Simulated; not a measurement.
# CH5FGeSSi: inputs that go wrong

3 inputs were typed for CH5FGeSSi. Each is run as it stands; the log then has to tell whether the result can be used.

The runs use an electronic-structure code, Gaussian basis; the settings change from run to run.

## Step 1: The geometry

The structure was relaxed beforehand with PBE0-D4 in a triple-zeta def2 set.

10 atoms, charge 0, spin multiplicity 1.

Atoms are counted from 1 here; the program's logs count them from 0.

Bond lengths: F1–Si2 1.602 Å, Si2–C3 1.873 Å, Si2–Ge5 2.352 Å, Si2–H6 1.482 Å, C3–S4 1.840 Å, C3–H7 1.091 Å, C3–H8 1.090 Å, S4–Ge5 2.266 Å, Ge5–H9 1.535 Å, Ge5–H10 1.539 Å. Angles: F1–Si2–C3 116.6°, F1–Si2–Ge5 123.8°, F1–Si2–H6 107.7°, C3–Si2–Ge5 86.7°, C3–Si2–H6 110.3°, Ge5–Si2–H6 110.2°, Si2–C3–S4 95.6°, Si2–C3–H7 115.6°, Si2–C3–H8 115.3°, S4–C3–H7 109.4°, S4–C3–H8 110.8°, H7–C3–H8 109.4°, C3–S4–Ge5 90.1°, Si2–Ge5–S4 73.1°, Si2–Ge5–H9 123.3°, Si2–Ge5–H10 120.8°, S4–Ge5–H9 111.9°, S4–Ge5–H10 111.4° and more.

## Step 2: Input 1

The input, in.yaml:

```yaml
crystal:
  periodic: [true, true, true]
  atoms:
    - {symbol: F, position_ang: [-2.490891, -0.170893, -0.139072]}
    - {symbol: Si, position_ang: [-1.004236, 0.032128, 0.422613]}
    - {symbol: C, position_ang: [0.186475, -1.392507, 0.179456]}
    - {symbol: S, position_ang: [1.713496, -0.372973, 0.299345]}
    - {symbol: Ge, position_ang: [0.615300, 1.384336, -0.616546]}
    - {symbol: H, position_ang: [-1.109795, 0.374705, 1.861004]}
    - {symbol: H, position_ang: [0.189204, -2.143665, 0.970484]}
    - {symbol: H, position_ang: [0.127273, -1.888495, -0.789734]}
    - {symbol: H, position_ang: [1.093740, 2.722765, -0.035990]}
    - {symbol: H, position_ang: [0.762634, 1.403301, -2.148761]}
basis:
  gaussian: {orbitals: x2c-TZVPPall, fitting: {mean_field: cc-pVTZ-jkfit}, nuclear_model: gaussian}
hamiltonian: {xc: {name: r2SCAN}}
output: {forces: true}
```

Launch:

```
dft run in.yaml --threads 4 --pin off --events-out ev --progress --plain --max-ram 10444MiB
```

Output:

```text
Error: YAML parse error: error: line 2 column 3: crystal: missing field `lattice` (a structure is typed as `lattice` and `atoms`, a molecule's as `atoms` in Å alone, or read from a run's directory, `checkpoint`)
 --> <input>:2:3
  |
1 | crystal:
2 |   periodic: [true, true, true]
  |   ^ crystal: missing field `lattice` (a structure is typed as `lattice` and `atoms`, a molecule's as `atoms` in Å alone, or read from a run's directory, `checkpoint`)
3 |   atoms:
4 |     - {symbol: F, position_ang: [-2.490891, -0.170893, -0.139072]}
  |
```

Run time: 0.05 s. Hardware: 4 threads of Intel Xeon Platinum 8488C, shared host.

**Diagnosis.** Refused before any calculation. The molecule is marked periodic without a cell. Cure: set periodic to false, or give a lattice.

## Step 3: Input 2

The input, in.yaml:

```yaml
crystal:
  periodic: [false, false, false]
  atoms:
    - {symbol: F, position_ang: [-2.490891, -0.170893, -0.139072]}
    - {symbol: Si, position_ang: [-1.004236, 0.032128, 0.422613]}
    - {symbol: C, position_ang: [0.186475, -1.392507, 0.179456]}
    - {symbol: S, position_ang: [1.713496, -0.372973, 0.299345]}
    - {symbol: Ge, position_ang: [0.615300, 1.384336, -0.616546]}
    - {symbol: H, position_ang: [-1.109795, 0.374705, 1.861004]}
    - {symbol: H, position_ang: [0.189204, -2.143665, 0.970484]}
    - {symbol: H, position_ang: [0.127273, -1.888495, -0.789734]}
    - {symbol: H, position_ang: [1.093740, 2.722765, -0.035990]}
    - {symbol: H, position_ang: [0.762634, 1.403301, -2.148761]}
basis:
  gaussian: {orbitals: def2-mTZVPP, fitting: {mean_field: cc-pVTZ-jkfit}}
magnetization: {spin_polarized: true, initial_magnetization: 2}
hamiltonian: {xc: {name: wB97M-V}, dispersion: d4}
output: {forces: true}
```

Same command.

Output:

```text
Error: invalid value for `hamiltonian.dispersion`: no damping is tabulated for this functional; type it, or the functional that lends it
```

Wall time 0.05 s (4 threads of Intel Xeon Platinum 8488C, shared host).

**Diagnosis.** Refused before any calculation. The dispersion term doesn't go with the functional. It also asks for charge 0 and multiplicity 3, another species or state than the molecule above. To mend it, leave the dispersion key out, since this functional holds its own nonlocal correlation, and set charge and spin to those of the species named.

## Step 4: Input 3

The input, in.yaml:

```yaml
crystal:
  periodic: [true, true, true]
  atoms:
    - {symbol: F, position_ang: [-2.615436, -0.179437, -0.146025]}
    - {symbol: Si, position_ang: [-1.054448, 0.033734, 0.443744]}
    - {symbol: C, position_ang: [0.195799, -1.462133, 0.188428]}
    - {symbol: S, position_ang: [1.799171, -0.391622, 0.314313]}
    - {symbol: Ge, position_ang: [0.646065, 1.453553, -0.647373]}
    - {symbol: H, position_ang: [-1.165285, 0.393441, 1.954054]}
    - {symbol: H, position_ang: [0.198664, -2.250848, 1.019008]}
    - {symbol: H, position_ang: [0.133636, -1.982920, -0.829221]}
    - {symbol: H, position_ang: [1.148427, 2.858903, -0.037790]}
    - {symbol: H, position_ang: [0.800765, 1.473466, -2.256200]}
basis:
  gaussian: {orbitals: aug-cc-pVDZ}
total_charge: 1
magnetization: {spin_polarized: true, initial_magnetization: 1}
hamiltonian: {xc: {name: PBEsol}, dispersion: d3bj}
accuracy: high
output: {forces: true}
```

Same command.

Output:

```text
Error: YAML parse error: error: line 2 column 3: crystal: missing field `lattice` (a structure is typed as `lattice` and `atoms`, a molecule's as `atoms` in Å alone, or read from a run's directory, `checkpoint`)
 --> <input>:2:3
  |
1 | crystal:
2 |   periodic: [true, true, true]
  |   ^ crystal: missing field `lattice` (a structure is typed as `lattice` and `atoms`, a molecule's as `atoms` in Å alone, or read from a run's directory, `checkpoint`)
3 |   atoms:
4 |     - {symbol: F, position_ang: [-2.615436, -0.179437, -0.146025]}
  |
```

It took 0.05 s on 4 threads of Intel Xeon Platinum 8488C, shared host.

What is wrong: Refused before any calculation. The molecule is marked periodic without a cell. It also asks for charge 1 and multiplicity 2, another species or state than the molecule above. Its coordinates are also moved off the relaxed structure (shortest distance 1.14 Å, against 1.09 Å), and have to be restored too. Cure: set periodic to false, or give a lattice, and set charge and spin to those of the species named.

## Step 5: Summary

| input | level | ended | cause | time |
| --- | --- | --- | --- | --- |
| 1 | r2SCAN/x2c-TZVPPall | refused | the molecule is marked periodic without a cell | 0.05 s |
| 2 | wB97M-V/def2-mTZVPP | refused | the dispersion term doesn't go with the functional | 0.05 s |
| 3 | PBEsol/aug-cc-pVDZ | refused | the molecule is marked periodic without a cell | 0.05 s |

**Reading.** 3 refused. A refusal costs next to no computing time.
